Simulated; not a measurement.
# PbS: band gap under strain, part 2 of 2

Plane waves, PAW. Earlier steps stand in the parts before.

## Step 9: +1.0 % biaxial strain in the (111) plane, free along [111]: G0W0@PBE

input.yaml reads:

```yaml
crystal:
  lattice:
    - [-0.0409198969, 2.9761851211, 2.9761851211]
    - [2.9761851211, -0.0409198969, 2.9761851211]
    - [2.9761851211, 2.9761851211, -0.0409198969]
  atoms:
    - { symbol: Pb, position: [0.0, 0.0, 0.0] }
    - { symbol: S, position: [0.5, 0.5, 0.5] }
kpoints:
  mp_grid: { grid: [4, 4, 4] }
hamiltonian:
  xc: pbe
scf:
  occupations: { method: fixed }
gw:
  n_empty_bands: 224
  ecut_chi: 150
  qp_bands: [v2, c2]
  qp_kpoints: band_edges
  screening: { model: contour_deformation }
```

Launch:

```bash
dft run input.yaml --threads 4 --pin off --max-ram 4608MiB --backend cpu --events-out ev --progress --plain --runs-dir out
```

What it wrote, cut to the lines that bear on the results:

```text
Warning: RAYON_NUM_THREADS=4 ignored (pool sized by the plan → 4); use --threads N
[...]
Pseudopotentials: kind: paw
Pseudopotential: Pb, paw, valence charge 14, recommended cutoff 420 eV (normal), Pb.paw
Pseudopotential: S, paw, valence charge 6, recommended cutoff 420 eV (normal), S.paw
Functional definition: PBE
[...]
Crystal: 2 atoms, lattice volume = 53.811 Å³
Basis set: ecut = 420 eV, 1037 PW (Γ)
[...]
    11    11     10.1715    -8.4271    -3.9534   -12.3474  0.7339    10.1385    10.1383  root
    11    12     12.5658    -8.3719    -4.7373   -13.0926  0.6932    12.5492    12.5492  root
    12     9      6.2668   -17.7962     2.4170   -14.9702  0.6828     5.8298     5.8577  root
    12    10      7.8634   -17.6332     1.0178   -16.2618  0.7158     7.4936     7.5098  root
    12    11      8.3064    -7.7093    -3.5177   -11.0599  0.7464     8.1411     8.1393  root
    12    12      9.8815    -8.1131    -3.7919   -11.8617  0.7395     9.8384     9.8381  root
```

Run time: 21 s. Hardware: 4 threads of Arm Neoverse V2, shared host; peak memory 0.61 GiB.

On its 4×4×4 mesh the gap goes from 0.34 eV (PBE) to 0.52 eV, a shift of +0.18 eV, with 224 empty bands and a screening cutoff of 150 eV. The renormalisation factors Z of the two edge bands lie between 0.70 and 0.75.

## Step 10: +2.5 % strain along [111] alone: PBE

The symmetry is R-3m (No. 166, trigonal); conventional cell a = 4.225 Å, c = 10.607 Å, 27.32 Å³ an atom. Near Pb stand 6 S at 3.01 Å; near S stand 6 Pb at 3.01 Å.

input.yaml reads:

```yaml
crystal:
  lattice:
    - [0.0497872115, 3.0370199026, 3.0370199026]
    - [3.0370199026, 0.0497872115, 3.0370199026]
    - [3.0370199026, 3.0370199026, 0.0497872115]
  atoms:
    - { symbol: Pb, position: [0.0, 0.0, 0.0] }
    - { symbol: S, position: [0.5, 0.5, 0.5] }
kpoints:
  mp_grid: { grid: [8, 8, 8] }
  band_path:
    path:
      - [0.0, 0.0, 0.0]
      - [0.5, 0.0, 0.5]
      - [0.625, 0.25, 0.625]
      - [0.375, 0.375, 0.75]
      - [0.5, 0.5, 0.5]
      - [0.5, 0.25, 0.75]
      - [0.0, 0.0, 0.5]
    npoints: 1
hamiltonian:
  xc: pbe
scf:
  occupations: { method: fermi_dirac, width: 0.02 }
  n_extra_bands: 4
output:
  forces: true
  stress: true
  eigenvalues: true
  write_density: true
  write_potential: true
  elf: true
  volumetric_format: npy
```

Launch:

```bash
dft run input.yaml --threads 4 --pin off --max-ram 4608MiB --backend cpu --events-out ev --progress --plain --runs-dir out
```

What it wrote:

```text
Warning: RAYON_NUM_THREADS=4 ignored (pool sized by the plan → 4); use --threads N
scf.n_extra_bands = 4 over 10 filled bands (N_el = 20.0): the run solves 14 bands
[... 9 set-up lines as earlier in the session ...]
Crystal: 2 atoms, lattice volume = 54.646 Å³
Basis set: ecut = 420 eV, 1055 PW (Γ), exchange–correlation on 60×60×60 points (8 copies of the dense FFT grid, shifted against one another)
Bands: 14, of which v1, the nominal top of the filled ones, is band 10 counted from 1 (9 counted from 0)
[... 2 set-up lines as earlier in the session ...]
k-points: 65 of 512
[... 8 set-up lines as earlier in the session ...]
SCF iter   1: F=—  HF=-12809.569597 eV  |F-HF|=—  |Δ(HF+E_count)|=         —  Δρ=1.09e-3  dr2=1.10e-3  ethr=1.77e-3  ⟨swp⟩=6.4  Hψ=5508  notcnv=0
preconditioner: auto → none  [insulator: Δε(μ)=0.389 eV  Ē_g=15.316 eV  σ=0.020 eV  W_gap=1.00  n_scr=14 (ndim 8)  ℏωp=22.5 eV  f_vac=0.003  D(μ)=0.00/eV (n_scr^D=0)  ε∞_Penn≈3.2]
SCF iter   2: F=—  HF=-12809.568178 eV  |F-HF|=—  |Δ(HF+E_count)|=   1.42e-3  Δρ=4.98e-4  dr2=1.42e-4  ethr=5.52e-6  ⟨swp⟩=2.0  Hψ=2203  notcnv=0
SCF iter   3: F=—  HF=-12809.568177 eV  |F-HF|=—  |Δ(HF+E_count)|=   8.90e-7  Δρ=1.66e-4  dr2=1.58e-5  ethr=7.12e-7  ⟨swp⟩=2.0  Hψ=1445  notcnv=0
SCF iter   4: F=—  HF=-12809.568177 eV  |F-HF|=—  |Δ(HF+E_count)|=   1.02e-7  Δρ=4.90e-5  dr2=1.34e-6  ethr=7.89e-8  ⟨swp⟩=2.2  Hψ=1133  notcnv=0
iter 5 did not close the SCF: its close was put off for the readings that it lacked (scf_convergence_deferred on its scf_iter line)
SCF iter   5: F=-12809.568177 eV  HF=-12809.568177 eV  |F-HF|=2.59e-9  |Δ(HF+E_count)|=   2.79e-7  Δρ=5.70e-6  dr2=1.49e-8  ethr=6.68e-9  ⟨swp⟩=2.0  Hψ=1533  notcnv=0
SCF iter   6: F=-12809.568177 eV  HF=-12809.568177 eV  |F-HF|=4.55e-11  |Δ(HF+E_count)|=   4.90e-9  Δρ=5.85e-7  dr2=1.67e-10  ethr=7.45e-11  ⟨swp⟩=5.8  Hψ=5127  notcnv=0
SCF 1 converged in 6 iterations: F = -12809.568177 eV  dr2 = 1.67e-10
NSCF: frozen V_eff on 7 k-points
SCF converged after 6 iterations
Free energy (F): -12809.568177 eV
Harris-Foulkes:  -12809.568177 eV  (|F-HF|=4.55e-11)
Internal energy: -12809.568177 eV  (E = F + TS)
E sigma→0 (E₀):  -12809.568177 eV
Entropy (-TS):   -0.000000 eV (-0.000 meV/atom)
Fermi energy:    7.961366 eV
--- Per-component energies (eV) ---
  E_band       = -66.598405
  E_kinetic    = 392.337563
  E_local      = -1255.359316  (includes V_loc(G=0)·N_el)
  E_nonlocal   = 378.433625
  E_hartree    = 486.492338
  E_xc         = -318.027883
  E_vxc        = -219.800324  (∫ρ·V_xc dr)
  E_paw        = -11003.264011  (= ΣΔE_a)
  E_vpaw       = -335.195130  (= ΣTr[D̂ρ^β])
  E_aug_tail   = 0.000051  (compensation charges beyond the density's cutoff)
  E_ewald      = -1490.180543
  E_smearing   = -0.000000  (= −TS)
  E_closure    = -0.000000  (closes the sum)
  Σ components = -12809.568177   (vs F -12809.568177, Δ=0.00e0)
--- Forces (eV/Å), atoms counted from 1 ---
  atom   1  Pb     0.00000000     0.00000000     0.00000000
  atom   2  S      0.00000000     0.00000000    -0.00000000
  max |Σ_I F_I| component: 2.10e-30 eV/Å
--- Stress (GPa, compression-positive) ---
       -0.404677      -0.343582      -0.343582
       -0.343582      -0.404677      -0.343582
       -0.343582      -0.343582      -0.404677
  P = ⅓ Tr σ = -0.4047 GPa (-4.047 kbar)
--- Band table (eV; the first three rows and the last of 65) ---
  k-point 0: bands = ["-9.0309", "-9.0309", "-9.0264", "-9.0096", "-9.0096", "-5.4534", "1.6209", "5.6703", "5.8479", "5.8479", "12.8076", "12.8076", "12.8254", "14.3545"]
  k-point 1: bands = ["-9.0311", "-9.0255", "-9.0234", "-9.0125", "-9.0102", "-5.3289", "1.2470", "5.7295", "5.8802", "6.0980", "11.6634", "12.0941", "12.1005", "14.4940"]
  k-point 2: bands = ["-9.0340", "-9.0236", "-9.0234", "-9.0084", "-9.0021", "-4.9856", "0.4095", "5.8553", "5.9737", "6.6444", "10.0726", "10.9324", "10.9706", "14.6369"]
  k-point 64: bands = ["-9.0431", "-9.0431", "-9.0208", "-8.9862", "-8.9862", "-4.3516", "-0.9293", "6.2033", "6.2033", "7.7826", "8.3341", "9.9248", "9.9248", "16.3251"]
```

Run time: 0.9 s. Hardware: 4 threads of Arm Neoverse V2, shared host; peak memory 0.37 GiB.

PBE gives an indirect gap of 0.38 eV, from L to (0.00, 0.00, 0.50); the least direct gap is 0.50 eV.

Levels at the named points, in eV from the top of band v (v: the last filled band by count, c: the next):

```csv
point,v−1,v,c,c+1
Γ,-1.93,-1.93,5.03,5.03
X,-3.27,-3.12,4.01,5.27
U,-2.66,-2.35,3.32,4.04
K,-2.66,-2.35,3.32,4.04
L,-1.58,0.00,0.55,2.14
W,-4.11,-0.98,2.16,4.53
```

## Step 11: +2.5 % strain along [111] alone: r2SCAN

input.yaml: that of step 10 with these lines changed.

```diff
@@ -21,5 +21,5 @@
 hamiltonian:
-  xc: pbe
+  xc: r2scan
 scf:
-  occupations: { method: fermi_dirac, width: 0.02 }
+  occupations: { method: fixed }
   n_extra_bands: 4
@@ -29,5 +29 @@
   eigenvalues: true
-  write_density: true
-  write_potential: true
-  elf: true
-  volumetric_format: npy
```

Launch:

```bash
dft run input.yaml --threads 4 --pin off --max-ram 4608MiB --backend cpu --events-out ev --progress --plain --runs-dir out
```

What it wrote, cut to the lines that bear on the results:

```text
Warning: RAYON_NUM_THREADS=4 ignored (pool sized by the plan → 4); use --threads N
scf.n_extra_bands = 4 over 10 filled bands (N_el = 20.0): the run solves 14 bands
[...]
[... 4 set-up lines as earlier in the session ...]
[...]
Crystal: 2 atoms, lattice volume = 54.646 Å³
[...]
  atom   1  Pb     0.00000000     0.00000000     0.00000000
  atom   2  S     -0.00000000     0.00000000     0.00000000
[...]
--- Stress (GPa, compression-positive) ---
       -1.370512      -0.357147      -0.357147
       -0.357147      -1.370512      -0.357147
       -0.357147      -0.357147      -1.370512
  P = ⅓ Tr σ = -1.3705 GPa (-13.705 kbar)
--- Band table (eV; the first three rows and the last of 65) ---
  k-point 0: bands = ["-9.8276", "-9.8276", "-9.8230", "-9.8016", "-9.8016", "-6.1829", "1.4227", "5.3913", "5.5736", "5.5736", "13.0167", "13.0167", "13.0463", "14.6247"]
[...]
```

Wall time 2.2 s (4 threads of Arm Neoverse V2, shared host); peak memory 0.51 GiB.

Gap with r2SCAN: 0.63 eV, valence top at L, conduction bottom at (0.00, 0.00, 0.50). Least direct gap: 0.76 eV.

Stress along x, y, z: -1.37, -1.37, -1.37 GPa (compression positive); off the diagonal xy, xz, yz: -0.36, -0.36, -0.36 GPa.

## Step 12: +2.5 % strain along [111] alone: HSE06

input.yaml: that of step 11 with these lines changed.

```diff
@@ -9,3 +9,3 @@
 kpoints:
-  mp_grid: { grid: [8, 8, 8] }
+  mp_grid: { grid: [6, 6, 6] }
   band_path:
@@ -21,3 +21,3 @@
 hamiltonian:
-  xc: r2scan
+  xc: hse06
 scf:
```

Launch:

```bash
dft run input.yaml --threads 4 --pin off --max-ram 4608MiB --backend cpu --events-out ev --progress --plain --runs-dir out
```

What it wrote, cut to the lines that bear on the results:

```text
Warning: output.stress: scf.convergence.dr2_threshold = 1e-7 eV (the SCF's general default) is looser than the 2e-10 eV advised for a printed stress (1e-10 eV for each atom of the cell: 2). What an SCF threshold leaves in a stress goes as its square root, and in the free energy as the [...]
Warning: output.stress: scf.exx.energy_threshold = 1e-6 eV is looser than the 2e-8 eV advised for a stress under a hybrid functional (1e-8 eV for each atom of the cell: 2). Every SCF of the exchange loop can meet its threshold on dr2 while the loop round them stops early: no threshold on [...]
Warning: RAYON_NUM_THREADS=4 ignored (pool sized by the plan → 4); use --threads N
[...]
Free energy (F): -12813.679406 eV
Frozen-core exchange: fock
[...]
E sigma→0 (E₀):  -12813.679406 eV
Fermi energy:    7.496433 eV
[...]
--- Forces (eV/Å), atoms counted from 1 ---
  atom   1  Pb    -0.00000000     0.00000000     0.00000000
  atom   2  S      0.00000000    -0.00000000    -0.00000000
[...]
--- Stress (GPa, compression-positive) ---
       -1.518683      -0.378654      -0.378654
       -0.378654      -1.518683      -0.378654
       -0.378654      -0.378654      -1.518683
  P = ⅓ Tr σ = -1.5187 GPa (-15.187 kbar)
--- Band table (eV; the first three rows and the last of 32) ---
  k-point 0: bands = ["-11.1018", "-11.1018", "-11.0949", "-11.0895", "-11.0895", "-7.2592", "0.9463", "5.0164", "5.2035", "5.2035", "13.3388", "13.3388", "13.3576", "14.7636"]
[...]
```

Wall time 33 s (4 threads of Arm Neoverse V2, shared host); peak memory 1.6 GiB.

The HSE06 gap is 0.82 eV and indirect (L to (0.00, 0.00, 0.50)), with 0.96 eV as the least direct one.

## Step 13: +2.5 % strain along [111] alone: G0W0@PBE

input.yaml reads:

```yaml
crystal:
  lattice:
    - [0.0497872115, 3.0370199026, 3.0370199026]
    - [3.0370199026, 0.0497872115, 3.0370199026]
    - [3.0370199026, 3.0370199026, 0.0497872115]
  atoms:
    - { symbol: Pb, position: [0.0, 0.0, 0.0] }
    - { symbol: S, position: [0.5, 0.5, 0.5] }
kpoints:
  mp_grid: { grid: [4, 4, 4] }
hamiltonian:
  xc: pbe
scf:
  occupations: { method: fixed }
gw:
  n_empty_bands: 227
  ecut_chi: 150
  qp_bands: [v2, c2]
  qp_kpoints: band_edges
  screening: { model: contour_deformation }
```

Launch:

```bash
dft run input.yaml --threads 4 --pin off --max-ram 4608MiB --backend cpu --events-out ev --progress --plain --runs-dir out
```

What it wrote, cut to the lines that bear on the results:

```text
Warning: RAYON_NUM_THREADS=4 ignored (pool sized by the plan → 4); use --threads N
[...]
[... 4 set-up lines as earlier in the session ...]
[...]
Crystal: 2 atoms, lattice volume = 54.646 Å³
Basis set: ecut = 420 eV, 1055 PW (Γ)
[...]
    11    11      9.9441    -8.3653    -3.9405   -12.2771  0.7358     9.9154     9.9153  root
    11    12     12.3104    -8.4180    -4.7142   -13.1206  0.6948    12.2989    12.2989  root
    12     9      6.2035   -17.7800     2.3983   -14.9637  0.6864     5.7596     5.7854  root
    12    10      7.7821   -17.6765     0.9580   -16.3702  0.7181     7.4202     7.4338  root
    12    11      8.3327    -7.7057    -3.5594   -11.1133  0.7496     8.1823     8.1809  root
    12    12      9.9248    -8.0915    -3.8520   -11.9172  0.7392     9.8986     9.8985  root
```

Run time: 23 s. Hardware: 4 threads of Arm Neoverse V2, shared host; peak memory 0.62 GiB.

With 227 empty bands and 150 eV for the screening, the 4×4×4 mesh shows 0.38 eV for PBE and 0.57 eV for the quasiparticles (+0.19 eV). The renormalisation factors Z of the two edge bands lie between 0.70 and 0.75.

## Step 14: What strain did

This closing draws on all 2 parts. Changes of volume or cell count from the first structure of part 1.

Least gap in eV (negative: overlap), with the change from the unstrained cell in brackets. G0W0 is on its own coarse mesh.

```
                                                     state  volume change (%)           PBE        r2SCAN         HSE06          G0W0
                                                 no strain               +0.0          0.43          0.69          0.88          0.61
+1.0 % biaxial strain in the (111) plane, free along [111]               +0.9  0.34 (-0.09)  0.59 (-0.10)  0.78 (-0.10)  0.52 (-0.09)
                           +2.5 % strain along [111] alone               +2.5  0.38 (-0.05)  0.63 (-0.06)  0.82 (-0.06)  0.57 (-0.04)
```

What this shows: With HSE06, of the states in the table +1.0 % biaxial strain in the (111) plane, free along [111] shifts the gap most, by -0.100 eV. PBE and HSE06 differ by 0.44 eV on the unstrained gap, and by at most 0.01 eV on its change: the two disagree on the size of the gap but agree on its response to strain. In PBE the gap turns indirect under +1.0 % biaxial strain in the (111) plane, free along [111]. Spin-orbit coupling is left out of the table, though the cell holds Pb (Z = 82); in an element this heavy it can shift bands and gaps by tenths of an eV. G0W0 here is at a finite number of bands, screening cutoff and k mesh, not at the basis limit.
